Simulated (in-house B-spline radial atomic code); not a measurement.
# Ds⁵⁺: excited configurations

How much energy does it take to promote electrons of Ds⁵⁺ to other shells? Each configuration is solved by itself and compared with the reference.

The numbers are computed with in-house B-spline radial atomic code version 1 (scalar-relativistic (spin-free one-electron X2C) M06-L, spin-polarised, spherical fractional occupations, Fermi nucleus, basis-set limit), except any that are marked as measured or tabulated.

## 1. Starting point

```
element       : darmstadtium (Z = 110)
charge        : +5
electrons     : 105
configuration : [Rn] 5f14 6d5
Hamiltonian   : scalar-relativistic (X2C)
nucleus       : Fermi, rms radius 6.052 fm
```

Outer shells as boxes (Hund's rule):

[Rn] 5f14 6d5
```
[Rn] core
5f [↑↓][↑↓][↑↓][↑↓][↑↓][↑↓][↑↓]
6d [↑ ][↑ ][↑ ][↑ ][↑ ]
```

Where spins are not typed, each open shell is filled with up spins first.

## 2. Reference run

The run's settings:

```ini
Z = 110
electrons = 105.0
configuration = [Rn] 5f14 6d5
hamiltonian = x2c
method = m06l
spin_polarised = True
nucleus = fermi
rms_radius = 6.0522139476378785
mass_number = 282
atomic_mass = 282.166174
speed_of_light = 137.035999084
```

Main fields of the result record, rounded:

```text
{
  "status": "converged",
  "scf [iteration, energy, orbital gradient]": [
    [1, -44767.0153424, 0.5],
    [2, -44767.0714238, 0.0303],
    [3, -44767.076112, 0.0157],
    [4, -44767.0766639, 0.00709],
    [5, -44767.0769487, 0.00702],
    [6, -44767.07704, 0.00391],
    [7, -44767.0770613, 0.000662],
    [8, -44767.0770624, 0.000315],
    [9, -44767.0770626, 0.000242],
    [10, -44767.0770629, 0.000168],
    [11, -44767.0770632, 0.000114],
    [12, -44767.0770634, 4.89e-05],
    [13, -44767.0770635, 4.59e-05],
    [14, -44767.0770635, 4.61e-05],
    [15, -44767.0770635, 1.84e-05],
    [16, -44767.0770635, 3.83e-06],
    [17, -44767.0770635, 1.8e-06],
    [18, -44767.0770635, 1.18e-06],
    [19, -44767.0770635, 7.08e-07]
  ],
  "energy [hartree]": {"total": -44767.0770635, "kinetic": 62640.4556432, "nuclear": -122668.137529, "coulomb": 15946.7331463, "xc": -686.128324461},
  "orbitals [hartree, bohr; first row names the columns]": [
    ["name", "occ", "eps", "<r>", "<r^2>", "<1/r>", "r_max"],
    ["1s up", 1.0, -6686.5085, 0.0091112, 0.00012593, 221.15, 0.004385],
    ["1s down", 1.0, -6686.5091, 0.0091112, 0.00012593, 221.15, 0.004385],
    ["2s up", 1.0, -1351.4098, 0.041364, 0.0021091, 55.14, 0.035267],
    ["2s down", 1.0, -1351.3987, 0.041364, 0.002109, 55.14, 0.035267],
    ["2p up", 3.0, -1046.0595, 0.041353, 0.0021257, 31.999, 0.031429],
    ["2p down", 3.0, -1046.0495, 0.041352, 0.0021256, 31.999, 0.031428],
    ["3s up", 1.0, -362.75323, 0.11011, 0.014069, 18.533, 0.10275],
    ["3s down", 1.0, -362.75016, 0.11011, 0.014069, 18.533, 0.10275],
    ["3p up", 3.0, -280.54555, 0.11825, 0.01638, 12.551, 0.10944],
    ["3p down", 3.0, -280.54222, 0.11825, 0.01638, 12.55, 0.10944],
    ["3d up", 5.0, -221.85094, 0.11062, 0.014303, 10.83, 0.091398],
    ["3d down", 5.0, -221.8431, 0.11062, 0.014303, 10.829, 0.0914],
    ["4s up", 1.0, -104.35602, 0.23665, 0.063451, 7.621, 0.22817],
    ["4s down", 1.0, -104.34901, 0.23666, 0.063454, 7.6202, 0.22819],
    ["4p up", 3.0, -77.505851, 0.26179, 0.078056, 5.639, 0.25133],
    ["4p down", 3.0, -77.500833, 0.26179, 0.07805, 5.6388, 0.25134],
    ["4d up", 5.0, -55.387563, 0.27304, 0.085777, 4.8916, 0.25615],
    ["4d down", 5.0, -55.379888, 0.27302, 0.085763, 4.8917, 0.25617],
    ["5s up", 1.0, -28.058496, 0.47281, 0.25002, 3.3873, 0.45746],
    ["5s down", 1.0, -28.031675, 0.47306, 0.25031, 3.3856, 0.45747],
    ["5p up", 3.0, -19.22025, 0.53862, 0.32547, 2.6233, 0.51664],
    ["5p down", 3.0, -19.205363, 0.53912, 0.32603, 2.6198, 0.51689],
    ["4f up", 7.0, -35.644902, 0.26042, 0.078253, 4.4984, 0.21663],
    ["4f down", 7.0, -35.636396, 0.2604, 0.078236, 4.4987, 0.21663],
    ["5d up", 5.0, -11.317215, 0.61362, 0.42659, 2.1938, 0.57269],
    ["5d down", 5.0, -11.311703, 0.61359, 0.42618, 2.192, 0.57323],
    ["6s up", 1.0, -6.5727605, 0.98441, 1.0796, 1.4523, 0.92013],
    ["6s down", 1.0, -6.492431, 0.97247, 1.0539, 1.4782, 0.91376],
    ["6p up", 3.0, -4.2614387, 1.2041, 1.6153, 1.0906, 1.106],
    ["6p down", 3.0, -4.1021682, 1.1925, 1.5875, 1.1087, 1.0921],
    ["5f up", 7.0, -4.3291092, 0.75081, 0.65813, 1.7328, 0.63937],
    ["5f down", 7.0, -4.3059422, 0.74401, 0.64424, 1.7441, 0.63961],
    ["6d up", 5.0, -2.3013898, 1.5829, 2.8067, 0.80208, 1.4022]
  ],
  "sum_r [bohr^k]": {"-1": 1208.518, "1": 48.64497, "2": 44.44595}
}
```

Wall time 0.59 s (1 thread, shared host).

Meta-GGA runs start from a PBE run whose iterations are not counted.

## 3. Run with [Rn] 5f14 6d4 7d1

Settings: those of step 2 with these lines changed.

```diff
@@ -2,3 +2,3 @@
 electrons = 105.0
-configuration = [Rn] 5f14 6d5
+configuration = [Rn] 5f14 6d4 7d1
 hamiltonian = x2c
```

From the record:

```text
{
  "status": "converged",
  "iterations": 19,
  "energy [hartree]": {"total": -44765.6832482, "kinetic": 62639.282247, "nuclear": -122638.100657, "coulomb": 15918.7466221, "xc": -685.611460323},
  "orbitals [hartree, bohr; first row names the columns]": [
    ["name", "occ", "eps", "<r>"],
    ["1s up", 1.0, -6686.7833, 0.0091112],
    ["1s down", 1.0, -6686.7837, 0.0091112],
    ["2s up", 1.0, -1351.686, 0.041364],
    ["2s down", 1.0, -1351.6761, 0.041364],
    ["2p up", 3.0, -1046.3359, 0.041353],
    ["2p down", 3.0, -1046.327, 0.041352],
    ["3s up", 1.0, -363.02697, 0.11011],
    ["3s down", 1.0, -363.02417, 0.11011],
    ["3p up", 3.0, -280.81909, 0.11825],
    ["3p down", 3.0, -280.81605, 0.11825],
    ["3d up", 5.0, -222.12461, 0.11062],
    ["3d down", 5.0, -222.11758, 0.11062],
    ["4s up", 1.0, -104.62766, 0.23665],
    ["4s down", 1.0, -104.62138, 0.23666],
    ["4p up", 3.0, -77.777316, 0.26179],
    ["4p down", 3.0, -77.772822, 0.26178],
    ["4d up", 5.0, -55.658777, 0.27303],
    ["4d down", 5.0, -55.651909, 0.27302],
    ["5s up", 1.0, -28.325817, 0.47282],
    ["5s down", 1.0, -28.30179, 0.47304],
    ["5p up", 3.0, -19.488055, 0.53865],
    ["5p down", 3.0, -19.474464, 0.53908],
    ["4f up", 7.0, -35.915985, 0.26041],
    ["4f down", 7.0, -35.908349, 0.26039],
    ["5d up", 5.0, -11.585922, 0.61359],
    ["5d down", 5.0, -11.579971, 0.61352],
    ["6s up", 1.0, -6.8255808, 0.98029],
    ["6s down", 1.0, -6.7556901, 0.97098],
    ["6p up", 3.0, -4.4860559, 1.1942],
    ["6p down", 3.0, -4.3528604, 1.1845],
    ["5f up", 7.0, -4.5942216, 0.74855],
    ["5f down", 7.0, -4.5723507, 0.74308],
    ["6d up", 4.0, -2.4833399, 1.5604],
    ["7d up", 1.0, -1.0971517, 3.4101]
  ],
  "sum_r [bohr^k]": {"-1": 1208.245, "1": 50.29986, "2": 53.9223},
  "energy_minus_base [hartree]": 1.39381528
}
```

Run time: 0.53 s. Hardware: 1 thread, shared host.

energy_minus_base is the energy less that of the reference run.

## 4. Configuration [Xe] 4f14 5d10 5f14 6s2 6p5 6d6

Settings: those of step 3 with these lines changed.

```diff
@@ -2,3 +2,3 @@
 electrons = 105.0
-configuration = [Rn] 5f14 6d4 7d1
+configuration = [Xe] 4f14 5d10 5f14 6s2 6p5 6d6
 hamiltonian = x2c
```

From the record:

```text
{
  "status": "converged",
  "iterations": 18,
  "energy [hartree]": {"total": -44765.0984662, "kinetic": 62637.2758179, "nuclear": -122651.522109, "coulomb": 15935.0438272, "xc": -685.896002707},
  "orbitals [hartree, bohr; first row names the columns]": [
    ["name", "occ", "eps", "<r>"],
    ["1s up", 1.0, -6686.6572, 0.0091112],
    ["1s down", 1.0, -6686.6536, 0.0091112],
    ["2s up", 1.0, -1351.5361, 0.041364],
    ["2s down", 1.0, -1351.525, 0.041364],
    ["2p up", 3.0, -1046.1866, 0.041352],
    ["2p down", 3.0, -1046.1747, 0.041352],
    ["3s up", 1.0, -362.87294, 0.11011],
    ["3s down", 1.0, -362.86871, 0.11011],
    ["3p up", 3.0, -280.66532, 0.11825],
    ["3p down", 3.0, -280.66056, 0.11825],
    ["3d up", 5.0, -221.96954, 0.11062],
    ["3d down", 5.0, -221.96058, 0.11062],
    ["4s up", 1.0, -104.47513, 0.23665],
    ["4s down", 1.0, -104.46658, 0.23666],
    ["4p up", 3.0, -77.624826, 0.26179],
    ["4p down", 3.0, -77.618687, 0.26178],
    ["4d up", 5.0, -55.506245, 0.27304],
    ["4d down", 5.0, -55.497093, 0.27301],
    ["5s up", 1.0, -28.176602, 0.47279],
    ["5s down", 1.0, -28.145042, 0.47309],
    ["5p up", 3.0, -19.337365, 0.53858],
    ["5p down", 3.0, -19.319803, 0.53907],
    ["4f up", 7.0, -35.763416, 0.26042],
    ["4f down", 7.0, -35.75298, 0.26039],
    ["5d up", 5.0, -11.433241, 0.61349],
    ["5d down", 5.0, -11.423474, 0.6132],
    ["5f up", 7.0, -4.440472, 0.74886],
    ["5f down", 7.0, -4.4070647, 0.74161],
    ["6s up", 1.0, -6.6746575, 0.9815],
    ["6s down", 1.0, -6.5749481, 0.97058],
    ["6p up", 3.0, -4.3425965, 1.1965],
    ["6p down", 2.0, -4.169446, 1.1882],
    ["6d up", 5.0, -2.3505428, 1.5654],
    ["6d down", 1.0, -2.1759498, 1.6069]
  ],
  "sum_r [bohr^k]": {"-1": 1208.368, "1": 48.90261, "2": 45.2953},
  "energy_minus_base [hartree]": 1.97859732
}
```

Run time: 0.5 s. Hardware: 1 thread, shared host.

## 5. [Xe] 4f14 5d9 5f14 6s2 6p6 6d5 6f1

Settings: those of step 4 with these lines changed.

```diff
@@ -2,3 +2,3 @@
 electrons = 105.0
-configuration = [Xe] 4f14 5d10 5f14 6s2 6p5 6d6
+configuration = [Xe] 4f14 5d9 5f14 6s2 6p6 6d5 6f1
 hamiltonian = x2c
```

From the record:

```text
{
  "status": "converged",
  "iterations": 19,
  "energy [hartree]": {"total": -44756.5428743, "kinetic": 62630.7072156, "nuclear": -122588.367847, "coulomb": 15885.8723341, "xc": -684.75457728},
  "orbitals [hartree, bohr; first row names the columns]": [
    ["name", "occ", "eps", "<r>"],
    ["1s up", 1.0, -6687.2455, 0.0091112],
    ["1s down", 1.0, -6687.2456, 0.0091112],
    ["2s up", 1.0, -1352.1568, 0.041364],
    ["2s down", 1.0, -1352.1271, 0.041363],
    ["2p up", 3.0, -1046.8066, 0.041352],
    ["2p down", 3.0, -1046.7796, 0.041352],
    ["3s up", 1.0, -363.44445, 0.11011],
    ["3s down", 1.0, -363.43253, 0.11011],
    ["3p up", 3.0, -281.23445, 0.11825],
    ["3p down", 3.0, -281.22149, 0.11824],
    ["3d up", 5.0, -222.54739, 0.11061],
    ["3d down", 5.0, -222.52308, 0.11061],
    ["4s up", 1.0, -105.02235, 0.23662],
    ["4s down", 1.0, -104.99999, 0.23665],
    ["4p up", 3.0, -78.165922, 0.26175],
    ["4p down", 3.0, -78.149823, 0.26174],
    ["4d up", 5.0, -56.047706, 0.27298],
    ["4d down", 5.0, -56.024817, 0.27293],
    ["5s up", 1.0, -28.685343, 0.47219],
    ["5s down", 1.0, -28.583787, 0.47223],
    ["5p up", 3.0, -19.818796, 0.53719],
    ["5p down", 3.0, -19.724939, 0.5377],
    ["4f up", 7.0, -36.304726, 0.26034],
    ["4f down", 7.0, -36.278538, 0.26027],
    ["5d up", 5.0, -11.877302, 0.61017],
    ["5d down", 4.0, -11.80142, 0.61068],
    ["5f up", 7.0, -4.8228787, 0.73611],
    ["5f down", 7.0, -4.749395, 0.73224],
    ["6s up", 1.0, -6.9485434, 0.9722],
    ["6s down", 1.0, -6.8452681, 0.96165],
    ["6p up", 3.0, -4.5591402, 1.1811],
    ["6p down", 3.0, -4.3820658, 1.1687],
    ["6d up", 5.0, -2.5080231, 1.5366],
    ["6f up", 1.0, -1.0739667, 2.4627]
  ],
  "sum_r [bohr^k]": {"-1": 1207.796, "1": 49.87238, "2": 49.25239},
  "energy_minus_base [hartree]": 10.5341891
}
```

Run time: 0.51 s. Hardware: 1 thread, shared host.

## 6. Configuration [Xe] 4f14 5d10 5f14 6s2 6p5 6d5 7d1

Settings: those of step 5 with these lines changed.

```diff
@@ -2,3 +2,3 @@
 electrons = 105.0
-configuration = [Xe] 4f14 5d9 5f14 6s2 6p6 6d5 6f1
+configuration = [Xe] 4f14 5d10 5f14 6s2 6p5 6d5 7d1
 hamiltonian = x2c
```

From the record:

```text
{
  "status": "converged",
  "iterations": 19,
  "energy [hartree]": {"total": -44763.8419816, "kinetic": 62636.221643, "nuclear": -122623.17174, "coulomb": 15908.6909393, "xc": -685.582823786},
  "orbitals [hartree, bohr; first row names the columns]": [
    ["name", "occ", "eps", "<r>"],
    ["1s up", 1.0, -6686.9162, 0.0091112],
    ["1s down", 1.0, -6686.9127, 0.0091112],
    ["2s up", 1.0, -1351.7982, 0.041364],
    ["2s down", 1.0, -1351.7836, 0.041364],
    ["2p up", 3.0, -1046.4486, 0.041352],
    ["2p down", 3.0, -1046.4336, 0.041352],
    ["3s up", 1.0, -363.1312, 0.11011],
    ["3s down", 1.0, -363.12593, 0.11011],
    ["3p up", 3.0, -280.92348, 0.11825],
    ["3p down", 3.0, -280.91757, 0.11825],
    ["3d up", 5.0, -222.22869, 0.11062],
    ["3d down", 5.0, -222.21722, 0.11062],
    ["4s up", 1.0, -104.73249, 0.23665],
    ["4s down", 1.0, -104.72169, 0.23666],
    ["4p up", 3.0, -77.881663, 0.26179],
    ["4p down", 3.0, -77.873925, 0.26178],
    ["4d up", 5.0, -55.763407, 0.27304],
    ["4d down", 5.0, -55.751822, 0.27301],
    ["5s up", 1.0, -28.434172, 0.47274],
    ["5s down", 1.0, -28.394084, 0.47312],
    ["5p up", 3.0, -19.592691, 0.5385],
    ["5p down", 3.0, -19.570008, 0.53912],
    ["4f up", 7.0, -36.020616, 0.26042],
    ["4f down", 7.0, -36.00744, 0.26038],
    ["5d up", 5.0, -11.686843, 0.61344],
    ["5d down", 5.0, -11.674133, 0.61309],
    ["5f up", 7.0, -4.6933425, 0.7483],
    ["5f down", 7.0, -4.6520775, 0.73968],
    ["6s up", 1.0, -6.9319272, 0.9808],
    ["6s down", 1.0, -6.8048997, 0.9668],
    ["6p up", 3.0, -4.591878, 1.1897],
    ["6p down", 2.0, -4.3723597, 1.1786],
    ["6d up", 5.0, -2.5610618, 1.5403],
    ["7d up", 1.0, -1.1072476, 3.3536]
  ],
  "sum_r [bohr^k]": {"-1": 1208.11, "1": 50.46113, "2": 54.19825},
  "energy_minus_base [hartree]": 3.23508186
}
```

It took 0.53 s on 1 thread, shared host.

## 7. Run with [Xe] 4f14 5d10 5f14 6s2 6p5 6d5 6f1

Settings: those of step 6 with these lines changed.

```diff
@@ -2,3 +2,3 @@
 electrons = 105.0
-configuration = [Xe] 4f14 5d10 5f14 6s2 6p5 6d5 7d1
+configuration = [Xe] 4f14 5d10 5f14 6s2 6p5 6d5 6f1
 hamiltonian = x2c
```

From the record:

```text
{
  "status": "converged",
  "iterations": 19,
  "energy [hartree]": {"total": -44763.9040116, "kinetic": 62636.2094263, "nuclear": -122632.27293, "coulomb": 15917.8665553, "xc": -685.707063227},
  "orbitals [hartree, bohr; first row names the columns]": [
    ["name", "occ", "eps", "<r>"],
    ["1s up", 1.0, -6686.8335, 0.0091112],
    ["1s down", 1.0, -6686.8301, 0.0091112],
    ["2s up", 1.0, -1351.7135, 0.041364],
    ["2s down", 1.0, -1351.6998, 0.041364],
    ["2p up", 3.0, -1046.364, 0.041352],
    ["2p down", 3.0, -1046.3497, 0.041352],
    ["3s up", 1.0, -363.04308, 0.11011],
    ["3s down", 1.0, -363.03714, 0.11011],
    ["3p up", 3.0, -280.83529, 0.11825],
    ["3p down", 3.0, -280.82864, 0.11825],
    ["3d up", 5.0, -222.14037, 0.11062],
    ["3d down", 5.0, -222.12869, 0.11062],
    ["4s up", 1.0, -104.64378, 0.23665],
    ["4s down", 1.0, -104.633, 0.23666],
    ["4p up", 3.0, -77.793082, 0.26179],
    ["4p down", 3.0, -77.785323, 0.26178],
    ["4d up", 5.0, -55.674763, 0.27304],
    ["4d down", 5.0, -55.663255, 0.27301],
    ["5s up", 1.0, -28.345886, 0.47277],
    ["5s down", 1.0, -28.305321, 0.47312],
    ["5p up", 3.0, -19.505739, 0.53854],
    ["5p down", 3.0, -19.481595, 0.53914],
    ["4f up", 7.0, -35.931697, 0.26042],
    ["4f down", 7.0, -35.918305, 0.26038],
    ["5d up", 5.0, -11.600714, 0.61342],
    ["5d down", 5.0, -11.586309, 0.61314],
    ["5f up", 7.0, -4.6063767, 0.74817],
    ["5f down", 7.0, -4.5647331, 0.73973],
    ["6s up", 1.0, -6.8389989, 0.98062],
    ["6s down", 1.0, -6.718138, 0.96663],
    ["6p up", 3.0, -4.4996567, 1.1924],
    ["6p down", 2.0, -4.2846403, 1.1791],
    ["6d up", 5.0, -2.4857623, 1.5519],
    ["6f up", 1.0, -1.0706215, 2.4824]
  ],
  "sum_r [bohr^k]": {"-1": 1208.193, "1": 49.65668, "2": 48.99557},
  "energy_minus_base [hartree]": 3.17305189
}
```

Run time: 0.5 s. Hardware: 1 thread, shared host.

## 8. Run with [Xe] 4f14 5d9 5f14 6s2 6p6 6d5 7p1

Settings: those of step 7 with these lines changed.

```diff
@@ -2,3 +2,3 @@
 electrons = 105.0
-configuration = [Xe] 4f14 5d10 5f14 6s2 6p5 6d5 6f1
+configuration = [Xe] 4f14 5d9 5f14 6s2 6p6 6d5 7p1
 hamiltonian = x2c
```

From the record:

```text
{
  "status": "converged",
  "iterations": 18,
  "energy [hartree]": {"total": -44757.0526605, "kinetic": 62631.6020473, "nuclear": -122588.859912, "coulomb": 15884.9429429, "xc": -684.73773869},
  "orbitals [hartree, bohr; first row names the columns]": [
    ["name", "occ", "eps", "<r>"],
    ["1s up", 1.0, -6687.2428, 0.0091112],
    ["1s down", 1.0, -6687.2419, 0.0091112],
    ["2s up", 1.0, -1352.1604, 0.041364],
    ["2s down", 1.0, -1352.1303, 0.041363],
    ["2p up", 3.0, -1046.8105, 0.041352],
    ["2p down", 3.0, -1046.7826, 0.041352],
    ["3s up", 1.0, -363.45294, 0.11011],
    ["3s down", 1.0, -363.44152, 0.11011],
    ["3p up", 3.0, -281.24304, 0.11825],
    ["3p down", 3.0, -281.23059, 0.11825],
    ["3d up", 5.0, -222.55627, 0.11061],
    ["3d down", 5.0, -222.53219, 0.11061],
    ["4s up", 1.0, -105.03148, 0.23662],
    ["4s down", 1.0, -105.00899, 0.23665],
    ["4p up", 3.0, -78.174889, 0.26175],
    ["4p down", 3.0, -78.158731, 0.26174],
    ["4d up", 5.0, -56.056825, 0.27298],
    ["4d down", 5.0, -56.033801, 0.27293],
    ["5s up", 1.0, -28.694438, 0.47217],
    ["5s down", 1.0, -28.593213, 0.47223],
    ["5p up", 3.0, -19.826967, 0.53719],
    ["5p down", 3.0, -19.73411, 0.53769],
    ["4f up", 7.0, -36.314194, 0.26033],
    ["4f down", 7.0, -36.288092, 0.26027],
    ["5d up", 5.0, -11.886011, 0.61028],
    ["5d down", 4.0, -11.810238, 0.61067],
    ["5f up", 7.0, -4.8339094, 0.73627],
    ["5f down", 7.0, -4.7584685, 0.73238],
    ["6s up", 1.0, -6.9647505, 0.97156],
    ["6s down", 1.0, -6.8552459, 0.96198],
    ["6p up", 3.0, -4.5706491, 1.1792],
    ["6p down", 3.0, -4.3944598, 1.1689],
    ["6d up", 5.0, -2.5132135, 1.5388],
    ["7p up", 1.0, -1.6131465, 2.5005]
  ],
  "sum_r [bohr^k]": {"-1": 1207.8, "1": 49.91875, "2": 49.33728},
  "energy_minus_base [hartree]": 10.024403
}
```

It took 0.5 s on 1 thread, shared host.

## 9. All configurations in order

| net move | configuration | 2|M_S|+1 | energy above the reference (eV) | largest <r> (bohr) |
| --- | --- | --- | --- | --- |
| 6d → 7d | [Rn] 5f14 6d4 7d1 | 6 | 37.928 | 3.41 |
| 6p → 6d | [Xe] 4f14 5d10 5f14 6s2 6p5 6d6 | 6 | 53.840 | 1.61 |
| 6p → 6f | [Xe] 4f14 5d10 5f14 6s2 6p5 6d5 6f1 | 8 | 86.343 | 2.48 |
| 6p → 7d | [Xe] 4f14 5d10 5f14 6s2 6p5 6d5 7d1 | 8 | 88.031 | 3.35 |
| 5d → 7p | [Xe] 4f14 5d9 5f14 6s2 6p6 6d5 7p1 | 8 | 272.78 | 2.50 |
| 5d → 6f | [Xe] 4f14 5d9 5f14 6s2 6p6 6d5 6f1 | 8 | 286.65 | 2.46 |

What this shows: The energies run from 37.928 eV (6d → 7d) to 286.65 eV (5d → 6f). 2 of them lie more than 60 % above minus the reference's highest level (62.624 eV), in the range where a state can decay by emitting an electron. The reference has 2|M_S|+1 = 6; 4 of the configurations differ from it in spin. These are spherical averages at the typed spins, not spectroscopic levels.

Members of this set that are not shown: 1 did not converge.
